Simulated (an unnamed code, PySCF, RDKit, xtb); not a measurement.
**C2InS+: from the formula to a structure**

Only the formula C2InS+ is given (charge +1). Aim: find the structure of lowest free energy at 298.15 K, then its properties.

The funnel: GFN2-xTB relaxations, single points with a density functional, relaxations at PBE0-D3(BJ)/def2-SVP, harmonic vibrations, and a last energy at a higher level. All values are calculated.

7 further runs of the same task are left out: 7 set aside as unsound or not needed.

### 1 Possible bonding patterns

All bonding patterns within simple valence rules are listed by program: one Lewis structure each, at most two rings and one unusual centre or charged pair. O–O, O–halogen and N–halogen bonds and N–N–N chains are not drawn. That gives 6 candidates.

| label | SMILES | spin |
| --- | --- | --- |
| c027 | [C+]#C[S][In] | singlet |
| c039 | S=C=[C+][In] | singlet |
| c118 | [C+]#C[S][In] | triplet |
| c240 | S=C=[C+][In] | triplet |
| c486 | [C+]#[C][In+][S-] | singlet |
| c635 | [C+]1=[C]2[S][In]12 | singlet |

Candidates are built by distance geometry, with a force field where one applies, in up to four conformers (letters a to d). 6 starts with atoms placed at random are added, to find patterns that the rules miss.

### 2 Cheap relaxation of all starts

All 14 starts are relaxed the same way. One of them, c285 (atoms placed at random), in full:

The input, start.xyz:

```xyz
4
c285
C      0.502610    -0.262470     1.330160
C     -0.904190     0.749790    -0.749010
In    -1.626300    -0.176210     1.008700
S      1.195410    -0.506990    -0.066960
```

The run is started by

```bash
xtb start.xyz --gfn 2 --opt --chrg 1
```

Standard output (excerpt; [...] marks lines left out):

```text
* xtb version 6.7.1
[...]
          :  # basis functions                  28          :
[...]
          :  # electrons                        16          :
[...]
          :  Hamiltonian                  GFN2-xTB          :
[...]
          :  net charge                          1          :
          :  unpaired electrons                  0          :
[...]
   *** convergence criteria satisfied after 18 iterations ***
[...]
   *** GEOMETRY OPTIMIZATION CONVERGED AFTER 20 ITERATIONS ***
[...]
   *** convergence criteria satisfied after 3 iterations ***
[...]
         ::                     SUMMARY                     ::
         :::::::::::::::::::::::::::::::::::::::::::::::::::::
         :: total energy              -8.182850839671 Eh    ::
         :: gradient norm              0.000214135862 Eh/a0 ::
         :: HOMO-LUMO gap              1.470171633785 eV    ::
         ::.................................................::
         :: SCC energy                -8.244282397967 Eh    ::
         :: -> isotropic ES            0.086891868655 Eh    ::
         :: -> anisotropic ES          0.000106451516 Eh    ::
         :: -> anisotropic XC          0.006711190953 Eh    ::
         :: -> dispersion             -0.003267001117 Eh    ::
         :: repulsion energy           0.061431558295 Eh    ::
         :: add. restraining           0.000000000000 Eh    ::
         :: total charge               1.000000000000 e     ::
         :::::::::::::::::::::::::::::::::::::::::::::::::::::
[...]
         8        2.0000           -0.5845522             -15.9065 (HOMO)
         9                         -0.5305244             -14.4363 (LUMO)
[...]
     #   Z          covCN         q      C6AA      α(0)
     1   6 C        2.323    -0.129    32.823     9.308
     2   6 C        2.329    -0.129    32.756     9.301
     3  49 In       0.742     0.693   498.068    58.575
     4  16 S        1.951     0.565   120.132    18.447
[...]
     #   Z sym  total        # sym  WBO       # sym  WBO       # sym  WBO
 ---------------------------------------------------------------------------
     1   6 C    2.975 --     4 S    1.462     2 C    1.248     3 In   0.265
     2   6 C    2.978 --     4 S    1.462     1 C    1.248     3 In   0.268
     3  49 In   0.584 --     2 C    0.268     1 C    0.265
     4  16 S    2.975 --     2 C    1.462     1 C    1.462
 ---------------------------------------------------------------------------
[...]
molecular dipole:
                 x           y           z       tot (Debye)
 q only:       -1.594      -0.048       1.271
   full:       -1.549      -0.050       1.249       5.058
molecular quadrupole (traceless):
[...]
          | TOTAL ENERGY               -8.182850839671 Eh   |
          | GRADIENT NORM               0.000214135862 Eh/α |
          | HOMO-LUMO GAP               1.470171633785 eV   |
           -------------------------------------------------
[...]
```

### 3 The minima found

14 of the 14 relaxations converged; 7 ended on a minimum already found. 

| label | start | SMILES after | spin | energy (kcal/mol) | note |
| --- | --- | --- | --- | --- | --- |
| c039a | drawn | [C][C][S].[In] ‡ | singlet | 0.0 | loosely bound |
| c603 | random | [C][C][S].[In] ‡ | singlet | 0.2 | loosely bound |
| c118b | drawn | [C][C][S].[In] ‡ | triplet | 1.7 | loosely bound |
| c240a | drawn | [C][C][S].[In] ‡ | triplet | 1.8 | loosely bound |
| c691 | random | S=C=[C+][In] | singlet | 3.1 |  |
| c285 | random | [C]1[C][S]1.[In] ‡ | singlet | 19.1 | loosely bound |
| c486a | drawn and random | [C][C][In][S] ‡ | singlet | 88.4 |  |

‡ marks the bonded skeleton alone, with all bonds drawn single: no Lewis structure was assigned that passes a check against the bond lengths.

GFN2-xTB has no spin polarisation, so it can't rank spin states and is rough for open shells.

### 4 Second filter: single points

A choice of the minima (the low ones first, few conformers of a pattern, up to a cap) and the lowest that fell apart get a single point at r2SCAN-D4/def2-SVP on the tight-binding geometry, and one at HF/STO-3G for comparison. The lowest singlets are also tried as triplets at the same geometry (label ending in t). Within 40 kcal/mol but not screened, among others: c691. The first, c039a:

The input, input.yaml:

```yaml
crystal:
  periodic: [false, false, false]
  atoms:
    - symbol: C
      position_ang: [-1.458138, -0.728204, -0.262150]
    - symbol: C
      position_ang: [-0.512976, 0.040939, -0.582805]
    - symbol: In
      position_ang: [1.449126, 1.652032, -1.270339]
    - symbol: S
      position_ang: [-2.655506, -1.703958, 0.148801]
basis:
  gaussian:
    orbitals: def2-SVP
total_charge: 1
hamiltonian:
  xc: {name: r2SCAN}
  dispersion: d4
scf:
  lower_state_search: off
output:
  orbitals: {seedname: orbitals}
```

The run is started by

```bash
dft run input.yaml --threads 1 --pin off --max-ram 2610MiB --events-out events.jsonl --progress --plain --runs-dir runs
```

Standard output (excerpt; [...] marks lines left out):

```text
Warning: RAYON_NUM_THREADS=1 ignored (pool sized by the plan → 1); use --threads N
Functional definition: r2SCAN
  name "r2SCAN"
[...]
837 factors; their error is unknown
[...]
mean field -18066.92316189 eV, -663.9471799992 hartree, gradient 3.1e-6 eV, S^2 0.000000; 0 other end points of the search recorded, 0 dependent functions left out
reference -18066.92317184 eV, -663.9471803647 hartree; 24, 24 occupied and 48, 48 virtual orbitals, 837 factors
Total energy: -18066.94851722 eV, -663.9481117902 hartree
Checks for a lower state left out: stability, starts, cluster_reference, orbital_swaps, neighbouring_geometries, increment
```

Wall time 6 s (1 thread of Intel Xeon 6975P-C (Granite Rapids), shared host).

Relative energies in kcal/mol, each column from its lowest structure that stays in one piece:

| label | SMILES | spin | GFN2-xTB | HF/STO-3G | r2SCAN-D4/def2-SVP |
| --- | --- | --- | --- | --- | --- |
| c118b | [C][C][S].[In] ‡ | triplet | 1.7 | 0.0 | 0.0 |
| c240a | [C][C][S].[In] ‡ | triplet | 1.8 | 0.1 | 0.2 |
| c039a | [C][C][S].[In] ‡ | singlet | 0.0 | 45.1 | 26.6 |
| c603 | [C][C][S].[In] ‡ | singlet | 0.2 | 45.4 | 26.7 |
| c285 | [C]1[C][S]1.[In] ‡ | singlet | 19.1 | 80.3 | 47.2 |
| c285t | [C]1[C][S]1.[In] ‡ | triplet | – | – | 70.2 |

‡ marks the bonded skeleton alone, with all bonds drawn single: no Lewis structure was assigned that passes a check against the bond lengths.

### 5 Relaxing the best candidates

3 candidates are relaxed at PBE0-D3(BJ)/def2-SVP (chosen among the lowest in one piece, with other spins of them). The first, c118b:

The input, input.yaml:

```yaml
crystal:
  periodic: [false, false, false]
  atoms:
    - {symbol: C, position_ang: [-0.748745, 0.051613, -0.157406]}
    - {symbol: C, position_ang: [-0.892172, -0.681898, -1.172473]}
    - {symbol: In, position_ang: [-0.442007, 1.559471, 1.976579]}
    - {symbol: S, position_ang: [-1.064258, -1.624564, -2.451846]}
basis:
  gaussian:
    orbitals: def2-SVP
total_charge: 1
magnetization:
  spin_polarized: true
  initial_magnetization: 2
relax:
  f_tol: 0.003
hamiltonian:
  xc: {name: PBE0}
  dispersion: d3bj
```

The run is started by

```bash
dft run input.yaml --threads 1 --pin off --max-ram 2610MiB --events-out events.jsonl --progress --plain --runs-dir runs
```

Standard output (excerpt; [...] marks lines left out):

```text
Warning: RAYON_NUM_THREADS=1 ignored (pool sized by the plan → 1); use --threads N
[...]
Functional definition: PBE0
  name "PBE0"
[...]
871 factors; integrals over basis functions are off by at most 1.8e-4 eV
[...]
mean field -18061.80962089 eV, -663.7592608333 hartree, gradient 3.5e-5 eV, S^2 2.040583; 0 other end points of the search recorded, 0 dependent functions left out
[...]
reference -18061.80964489 eV, -663.7592617155 hartree; 25, 23 occupied and 47, 49 virtual orbitals, 871 factors
relax step   1: F+E_penalty+E_count = -18061.91072575 eV  Δ(F+E_penalty+E_count) = +0.000e0 eV  max|allowed force component| = 3.103e0 eV/Å  Δτ_max = 0.0000 Å  (35 SCF iters, accepted)
[...]
relax step   4: F+E_penalty+E_count = -18061.98755234 eV  Δ(F+E_penalty+E_count) = -7.514e-4 eV  max|allowed force component| = 1.675e-2 eV/Å  Δτ_max = 0.0041 Å  (31 SCF iters, accepted)
[...]
relax step   5: F+E_penalty+E_count = -18061.98760470 eV  Δ(F+E_penalty+E_count) = -5.236e-5 eV  max|allowed force component| = 5.153e-4 eV/Å  Δτ_max = 0.0042 Å  (32 SCF iters, accepted)
871 factors; integrals over basis functions are off by at most 1.9e-4 eV
[...]
mean field -18061.88701217 eV, -663.7621049107 hartree, gradient 1.3e-5 eV, S^2 2.044129; 1 other end points of the search recorded, 0 dependent functions left out
[...]
reference -18061.88703616 eV, -663.7621057923 hartree; 25, 23 occupied and 47, 49 virtual orbitals, 871 factors
Total energy: -18061.98762869 eV, -663.7658024996 hartree
Atom 0 at    -0.743123     0.051531    -0.138922 Å, force     0.000150    -0.000028     0.000168 eV/Å
Atom 1 at    -0.890818    -0.703363    -1.189139 Å, force    -0.000040    -0.000515    -0.000163 eV/Å
Atom 2 at    -0.445469     1.564830     1.970594 Å, force    -0.000088     0.000054    -0.000190 eV/Å
Atom 3 at    -1.067772    -1.608376    -2.447679 Å, force    -0.000022     0.000489     0.000185 eV/Å
Dipole moment:    -0.048237    -0.246574    -0.342991 e Å
```

Run time: 14 s. Hardware: 1 thread of Intel Xeon 6975P-C (Granite Rapids), shared host.

Energy change by step (eV): 0.0000, -0.0620, -0.0761, -0.0768, -0.0769.

After the run. Bond lengths: C1–C2 1.302 Å, C1–In3 2.613 Å, C2–S4 1.560 Å. Angles: C1–C2–S4 180.0°, C2–C1–In3 179.9°.

### 6 The relaxed candidates

| label | spin | r2SCAN-D4/def2-SVP (kcal/mol) | PBE0-D3(BJ)/def2-SVP, relaxed (kcal/mol) | time | note |
| --- | --- | --- | --- | --- | --- |
| c240a | triplet | 0.2 | 0.0 | 17 s | same minimum as c118b |
| c118b | triplet | 0.0 | 0.0 | 14 s |  |
| c039a | singlet | 26.6 | 24.9 | 8.7 s |  |

c240a: Bond lengths: C1–C2 1.302 Å, C2–In3 2.613 Å, C1–S4 1.560 Å. Angles: C1–C2–In3 180.0°, C2–C1–S4 180.0°.

c118b: Bond lengths: C1–C2 1.302 Å, C1–In3 2.613 Å, C2–S4 1.560 Å. Angles: C1–C2–S4 180.0°, C2–C1–In3 179.9°.


### 7 Are they minima? Harmonic frequencies

The lowest few in one piece go on as finalists. Harmonic vibrations at PBE0-D3(BJ)/def2-SVP test each finalist and give the zero-point energy and the thermal terms. The first, c118b:

The input, input.yaml:

```yaml
crystal:
  periodic: [false, false, false]
  atoms:
    - {symbol: C, position_ang: [0.000000, 0.000000, -0.387649]}
    - {symbol: C, position_ang: [0.000000, 0.000000, 0.914132]}
    - {symbol: In, position_ang: [0.000000, 0.000000, -3.000833]}
    - {symbol: S, position_ang: [0.000000, 0.000000, 2.474351]}
basis:
  gaussian: {orbitals: def2-SVP}
total_charge: 1
magnetization: {spin_polarized: true, initial_magnetization: 2}
hamiltonian: {xc: {name: PBE0}, dispersion: d3bj}
scf: {lower_state_search: "off"}
phonons: {}
```

The run is started by

```bash
dft run input.yaml --threads 1 --pin off --max-ram 2610MiB --events-out events.jsonl --progress --plain --runs-dir runs
```

Standard output (excerpt; [...] marks lines left out):

```text
Warning: RAYON_NUM_THREADS=1 ignored (pool sized by the plan → 1); use --threads N
[... 2 set-up lines as earlier in the session ...]
[...]
871 factors; integrals over basis functions are off by at most 2.2e-4 eV
[...]
mean field -18061.88701247 eV, -663.7621049214 hartree, gradient 5.2e-6 eV, S^2 2.044129; 0 other end points of the search recorded, 0 dependent functions left out
[...]
reference -18061.88703646 eV, -663.7621058030 hartree; 25, 23 occupied and 47, 49 virtual orbitals, 871 factors
[...]
871 factors; integrals over basis functions are off by at most 2.2e-4 eV
[...]
mean field -18061.88700743 eV, -663.7621047364 hartree, gradient 1.9e-6 eV, S^2 2.044129; 0 other end points of the search recorded, 0 dependent functions left out
[...]
reference -18061.88703142 eV, -663.7621056181 hartree; 25, 23 occupied and 47, 49 virtual orbitals, 871 factors
[...]
871 factors; integrals over basis functions are off by at most 2.2e-4 eV
[...]
mean field -18061.88683424 eV, -663.7620983717 hartree, gradient 2.6e-6 eV, S^2 2.044021; 0 other end points of the search recorded, 0 dependent functions left out
[...]
reference -18061.88685823 eV, -663.7620992532 hartree; 25, 23 occupied and 47, 49 virtual orbitals, 871 factors
Total energy: -18061.98762897 eV, -663.7658025098 hartree
Atom 0 at     0.000000     0.000000    -0.387649 Å, force    -0.000000     0.000000    -0.000145 eV/Å
Atom 1 at     0.000000     0.000000     0.914132 Å, force     0.000000    -0.000000     0.000460 eV/Å
Atom 2 at     0.000000     0.000000    -3.000833 Å, force     0.000000     0.000000     0.000131 eV/Å
Atom 3 at     0.000000     0.000000     2.474351 Å, force    -0.000000     0.000000    -0.000447 eV/Å
Dipole moment:    -0.000000     0.000000     0.425170 e Å
Vibrations: 67.47 67.47 142.17 360.67 360.67 939.13 1736.80 cm⁻¹, zero-point energy 0.227783 eV
Checks for a lower state left out: stability, starts, cluster_reference, orbital_swaps, neighbouring_geometries, increment
```

Wall time 39 s (1 thread of Intel Xeon 6975P-C (Granite Rapids), shared host).

### 8 Zero-point energy and free-energy terms

At 298.15 K and 1 atm, ideal gas, rigid rotor and harmonic oscillator:

| label | SMILES | spin | point group | lowest mode (cm⁻¹) | zero-point (kcal/mol) | G − E (kcal/mol) |
| --- | --- | --- | --- | --- | --- | --- |
| c118b | [C][C][S].[In] ‡ | triplet | C∞v | 67 | 5.3 | -13.9 |
| c039a | [C][C][S].[In] ‡ | singlet | C∞v | 55 | 5.2 | -13.5 |

‡ marks the bonded skeleton alone, with all bonds drawn single: no Lewis structure was assigned that passes a check against the bond lengths.

### 9 Energies at the top level

Each finalist gets a single point at CCSD(T)/def2-TZVPP.

c118b, CCSD(T)/def2-TZVPP:

input.yaml, as its differences from that of step 7:

```diff
@@ -8,7 +8,6 @@
 basis:
-  gaussian: {orbitals: def2-SVP}
+  gaussian: {orbitals: def2-TZVPP}
 total_charge: 1
 magnetization: {spin_polarized: true, initial_magnetization: 2}
-hamiltonian: {xc: {name: PBE0}, dispersion: d3bj}
-scf: {lower_state_search: "off"}
-phonons: {}
+correlation: {method: ccsd_t, frozen_orbitals: {C: 1, In: 4, S: 5}}
+scf: {omitted_lower_state_checks: [cluster_reference]}
```

The run is started by

```bash
dft run input.yaml --threads 1 --pin off --max-ram 2610MiB --events-out events.jsonl --progress --plain --runs-dir runs
```

Standard output (excerpt; [...] marks lines left out):

```text
Warning: RAYON_NUM_THREADS=1 ignored (pool sized by the plan → 1); use --threads N
Functional definition: HF
  name "HF"
[...]
1124 factors; integrals over basis functions are off by at most 1.2e-3 eV
[...]
mean field -18020.03831395 eV, -662.2241936171 hartree, gradient 1.9e-6 eV, S^2 2.265473; 7 other end points of the search recorded, 0 dependent functions left out
11 core orbitals not correlated: weight in the atoms' cores, before any rotation towards them, 1.000 or more for the frozen orbitals, at most 0.000 for the correlated occupied ones
reference -18020.03831395 eV, -662.2241936171 hartree; 14, 12 occupied and 129, 131 virtual orbitals, 1124 factors
second order -17.45298743 eV of doubles, -0.00000000 eV of singles
cycle   1  -17.47532271 eV  change   -2.2e-2 eV  update   1.3e-1
[...]
cycle  12  -18.29390263 eV  change   -1.0e-6 eV  update   1.6e-5
perturbative correction -0.90494607 eV, -0.0332561545 hartree
Total energy: -18039.23716265 eV, -662.9297382933 hartree
Checks for a lower state left out: cluster_reference
```

It took 45 s on 1 thread of Intel Xeon 6975P-C (Granite Rapids), shared host; peak memory 1.5 GiB.

### 10 c039a at CCSD(T)/def2-TZVPP

The input, input.yaml:

```yaml
crystal:
  periodic: [false, false, false]
  atoms:
    - {symbol: C, position_ang: [0.000000, 0.000000, -0.917007]}
    - {symbol: C, position_ang: [0.000000, 0.000000, 0.384219]}
    - {symbol: In, position_ang: [0.000000, 0.000000, 3.014323]}
    - {symbol: S, position_ang: [0.000000, 0.000000, -2.481535]}
basis:
  gaussian:
    orbitals: def2-TZVPP
total_charge: 1
correlation:
  method: ccsd_t
  frozen_orbitals: {C: 1, In: 4, S: 5}
```

The run is started by

```bash
dft run input.yaml --threads 1 --pin off --max-ram 2610MiB --events-out events.jsonl --progress --plain --runs-dir runs
```

Standard output (excerpt; [...] marks lines left out):

```text
Warning: RAYON_NUM_THREADS=1 ignored (pool sized by the plan → 1); use --threads N
[... 2 set-up lines as earlier in the session ...]
[...]
1124 factors; integrals over basis functions are off by at most 1.2e-3 eV
[...]
mean field -18018.34089053 eV, -662.1618144567 hartree, gradient 2.6e-6 eV, S^2 0.000000; 5 other end points of the search recorded, 0 dependent functions left out; unrestricted orbitals would lower it
[...]
determinant -18018.34089053 eV, -662.1618144567 hartree, with singles and doubles -18037.61075760 eV, -662.8699690099 hartree
determinant -18011.42616351 eV, -661.9077029258 hartree, with singles and doubles -18031.90375387 eV, -662.6602404915 hartree
unrestricted determinant -18019.48622679 eV, -662.2039047882 hartree, S^2 1.1603
11 core orbitals not correlated: weight in the atoms' cores, before any rotation towards them, 1.000 or more for the frozen orbitals, at most 0.000 for the correlated occupied ones
reference -18018.34089053 eV, -662.1618144567 hartree; 13, 13 occupied and 130, 130 virtual orbitals, 1124 factors
second order -18.63459363 eV of doubles, -0.00000000 eV of singles
cycle   1  -19.09315228 eV  change   -9.2e-1 eV  update   3.2e-2
[...]
cycle  10  -19.14651013 eV  change    5.6e-6 eV  update   2.3e-5
perturbative correction -1.01900148 eV, -0.0374476136 hartree
Total energy: -18038.50640213 eV, -662.9028833395 hartree
```

Wall time 59 s (1 thread of Intel Xeon 6975P-C (Granite Rapids), shared host); peak memory 0.79 GiB.

For c039a the log finds that unrestricted Hartree-Fock orbitals lie lower, a sign to watch the closed-shell reference there.

### 11 Free energies and the winner

Energies in kcal/mol from c118b; G adds the thermal terms to the CCSD(T)/def2-TZVPP energy. The columns left of the relaxed level are at the tight-binding geometries.

| label | SMILES | spin | HF/STO-3G | r2SCAN-D4/def2-SVP | PBE0-D3(BJ)/def2-SVP | HF/def2-TZVPP | MP2/def2-TZVPP | CCSD(T)/def2-TZVPP | G | share at equilibrium | T1 |
| --- | --- | --- | --- | --- | --- | --- | --- | --- | --- | --- | --- |
| c118b | [C][C][S].[In] ‡ | triplet | 0.0 | 0.0 | 0.0 | 0.0 | 0.0 | 0.0 | 0.0 | 100.0 % | 0.029 |
| c039a | [C][C][S].[In] ‡ | singlet | 45.1 | 26.6 | 24.9 | 39.1 | 11.9 | 16.9 | 17.2 | < 0.1 % | 0.020 |

‡ marks the bonded skeleton alone, with all bonds drawn single: no Lewis structure was assigned that passes a check against the bond lengths.

Angles: C1–C2–S4 180.0°, C2–C1–In3 180.0°.

```xyz
4

C     0.0000    0.0000   -0.3876
C     0.0000    0.0000    0.9141
In    0.0000    0.0000   -3.0008
S     0.0000    0.0000    2.4744
```

‡ marks the bonded skeleton alone, with all bonds drawn single: no Lewis structure was assigned that passes a check against the bond lengths.

### 12 Density, orbitals and dipole (PBE0/def2-TZVPD)

The input, input.yaml:

```yaml
crystal:
  periodic: [false, false, false]
  atoms:
    - {symbol: C, position_ang: [0.000000, 0.000000, -0.387649]}
    - {symbol: C, position_ang: [0.000000, 0.000000, 0.914132]}
    - {symbol: In, position_ang: [0.000000, 0.000000, -3.000833]}
    - {symbol: S, position_ang: [0.000000, 0.000000, 2.474351]}
basis:
  gaussian:
    orbitals: def2-TZVPD
total_charge: 1
magnetization:
  spin_polarized: true
  initial_magnetization: 2
hamiltonian:
  xc: {name: PBE0}
output: {forces: true, orbitals: {seedname: orbitals}}
```

The run is started by

```bash
dft run input.yaml --threads 1 --pin off --max-ram 2610MiB --events-out events.jsonl --progress --plain --runs-dir runs
```

Standard output (excerpt; [...] marks lines left out):

```text
Warning: RAYON_NUM_THREADS=1 ignored (pool sized by the plan → 1); use --threads N
[... 2 set-up lines as earlier in the session ...]
[...]
1176 factors; their error is unknown
[...]
mean field -18068.07461573 eV, -663.9894951471 hartree, gradient 7.4e-5 eV, S^2 2.047316; 2 other end points of the search recorded, 0 dependent functions left out
[...]
reference -18068.07464692 eV, -663.9894962933 hartree; 25, 23 occupied and 151, 153 virtual orbitals, 1176 factors
Total energy: -18068.07464692 eV, -663.9894962933 hartree
Atom 0 at     0.000000     0.000000    -0.387649 Å, force     0.000000     0.000000     0.465126 eV/Å
Atom 1 at     0.000000     0.000000     0.914132 Å, force    -0.000000    -0.000000    -0.052792 eV/Å
Atom 2 at     0.000000     0.000000    -3.000833 Å, force    -0.000000     0.000000     0.086003 eV/Å
Atom 3 at     0.000000     0.000000     2.474351 Å, force    -0.000000     0.000000    -0.498338 eV/Å
Dipole moment:    -0.000000     0.000000     0.421050 e Å
```

Run time: 16 s. Hardware: 1 thread of Intel Xeon 6975P-C (Granite Rapids), shared host.

(Continued in part 2 of 2.)
